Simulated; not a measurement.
# HF/STO-3G run of C3H4F4O (2,2,3,3-tetrafluoro-1-propanol)

Aim: the energy change on altering one bond length of C3H4F4O (2,2,3,3-tetrafluoro-1-propanol) at HF/STO-3G, from 2 runs. 

The results are computed with an electronic-structure code.

57 further runs of the same task are left out: 1 that didn't finish, 56 set aside as unsound or not needed. Runs told in other sessions of the task aren't counted.

## (1) The molecule

The species is C3H4F4O (12 atoms), meant as a singlet with charge 0. SMILES: `OCC(F)(F)C(F)F`. The coordinates come from a PBE0-D4/def2-TZVP relaxation. This is one conformer, not always the lowest.

Bond lengths: O1–C2 1.401 Å, C2–C3 1.515 Å, C3–F4 1.348 Å, C3–F5 1.362 Å, C3–C6 1.530 Å, C6–F7 1.351 Å, C6–F8 1.345 Å, O1–H9 0.962 Å, C2–H10 1.097 Å, C2–H11 1.090 Å, C6–H12 1.093 Å. Some angles: O1–C2–C3 111.4°, C2–C3–F4 109.5°, C2–C3–F5 109.0°, C2–C3–C6 113.9°, F4–C3–F5 107.7°, F4–C3–C6 109.5°, F5–C3–C6 107.0°, C3–C6–F7 108.8°, C3–C6–F8 109.8°, F7–C6–F8 108.4°.

## (2) The energy at HF/STO-3G

The input, job.yaml:

```yaml
crystal:
  periodic: [false, false, false]
  atoms:
    - symbol: O
      position_ang: [0.219400, 1.742740, -0.684260]
    - symbol: C
      position_ang: [0.950080, 0.567630, -0.464620]
    - symbol: C
      position_ang: [0.229850, -0.361420, 0.491610]
    - symbol: F
      position_ang: [0.994010, -1.447260, 0.725190]
    - symbol: F
      position_ang: [0.046940, 0.280610, 1.679320]
    - symbol: C
      position_ang: [-1.151250, -0.804240, 0.004940]
    - symbol: F
      position_ang: [-1.008330, -1.466360, -1.163620]
    - symbol: F
      position_ang: [-1.702680, -1.640700, 0.901800]
    - symbol: H
      position_ang: [0.219230, 2.257150, 0.128140]
    - symbol: H
      position_ang: [1.946670, 0.753620, -0.046450]
    - symbol: H
      position_ang: [1.066080, 0.063840, -1.424720]
    - symbol: H
      position_ang: [-1.810000, 0.054390, -0.147350]
basis:
  gaussian: {orbitals: STO-3G}
output: {orbitals: {seedname: orbitals}}
hamiltonian: {xc: hf}
accuracy: high
```

Launch:

```bash
$ dft run job.yaml --threads 1 --pin off --max-ram 3480MiB --events-out events.jsonl --progress --plain --runs-dir runs
```

The log of the run:

```text
Warning: RAYON_NUM_THREADS=1 ignored (pool sized by the plan → 1); use --threads N
Functional definition: HF
  name "HF"
  exchange = exact_x
  correlation = 0
1025 factors; integrals over basis functions are off by at most 4.2e-8 eV
mean field evaluation 1: about -15788.0581 eV, gradient 4.9e1 eV
mean field evaluation 2: about -15788.5211 eV, gradient 4.9e1 eV
mean field evaluation 4: about -15796.6582 eV, gradient 3.0e0 eV
mean field evaluation 8: about -15796.7018 eV, gradient 4.0e-5 eV
mean field -15796.70177539 eV, -580.5180828567 hartree, gradient 6.6e-9 eV, S^2 0.000000; 0 other end points of the search recorded, 0 dependent functions left out
reference -15796.70177539 eV, -580.5180828567 hartree; 33, 33 occupied and 11, 11 virtual orbitals, 1025 factors
Total energy: -15796.70177539 eV, -580.5180828567 hartree
```

Wall time 0.85 s (1 thread of Arm Neoverse V1, shared host); peak memory 0.11 GiB.

## (3) The distorted shape, same level

The input, job.yaml:

```yaml
crystal:
  periodic: [false, false, false]
  atoms:
    - {symbol: O, position_ang: [0.579514, 2.207263, -1.162373]}
    - {symbol: C, position_ang: [1.310194, 1.032153, -0.942733]}
    - {symbol: C, position_ang: [0.229850, -0.361420, 0.491610]}
    - {symbol: F, position_ang: [0.994010, -1.447260, 0.725190]}
    - {symbol: F, position_ang: [0.046940, 0.280610, 1.679320]}
    - {symbol: C, position_ang: [-1.151250, -0.804240, 0.004940]}
    - {symbol: F, position_ang: [-1.008330, -1.466360, -1.163620]}
    - {symbol: F, position_ang: [-1.702680, -1.640700, 0.901800]}
    - {symbol: H, position_ang: [0.579344, 2.721673, -0.349973]}
    - {symbol: H, position_ang: [2.306784, 1.218143, -0.524563]}
    - {symbol: H, position_ang: [1.426194, 0.528363, -1.902833]}
    - {symbol: H, position_ang: [-1.810000, 0.054390, -0.147350]}
basis:
  gaussian:
    orbitals: STO-3G
hamiltonian:
  xc: hf
output:
  orbitals: {seedname: orbitals}
accuracy: high
```

Launch:

```bash
$ dft run job.yaml --threads 1 --pin off --max-ram 3480MiB --events-out events.jsonl --progress --plain --runs-dir runs
```

The log of the run:

```text
Warning: RAYON_NUM_THREADS=1 ignored (pool sized by the plan → 1); use --threads N
[... 4 set-up lines as earlier in the session ...]
982 factors; integrals over basis functions are off by at most 3.5e-8 eV
mean field evaluation 1: about -15785.1677 eV, gradient 4.7e1 eV
mean field evaluation 2: about -15785.5729 eV, gradient 4.7e1 eV
mean field evaluation 4: about -15793.2039 eV, gradient 3.7e0 eV
mean field evaluation 8: about -15793.2811 eV, gradient 7.9e-4 eV
mean field -15793.28108096 eV, -580.3923746549 hartree, gradient 1.8e-8 eV, S^2 0.000000; 0 other end points of the search recorded, 0 dependent functions left out
reference -15793.28108096 eV, -580.3923746549 hartree; 33, 33 occupied and 11, 11 virtual orbitals, 982 factors
Total energy: -15793.28108096 eV, -580.3923746549 hartree
```

Wall time 0.81 s (1 thread of Arm Neoverse V1, shared host); peak memory 0.11 GiB.

## (4) Results

At HF/STO-3G:

| quantity | value |
| --- | --- |
| first shape: total energy | -580.51808 Eh |
| first shape: HOMO energy | -9.58 eV |
| first shape: LUMO energy | 13.19 eV |
| first shape: HOMO–LUMO gap | 22.77 eV |
| distorted shape: total energy | -580.39237 Eh |
| distorted shape: HOMO energy | -7.08 eV |
| distorted shape: LUMO energy | 5.67 eV |
| distorted shape: HOMO–LUMO gap | 12.75 eV |
| energy change with the C2–C3 bond stretched from 1.515 to 2.273 Å | 3.421 eV |

With the C2–C3 bond stretched from 1.515 to 2.273 Å the energy rises by 3.42 eV (330 kJ/mol). The first shape isn't relaxed at this level, so the change isn't measured from a minimum. The minimal basis adds a large error of its own.
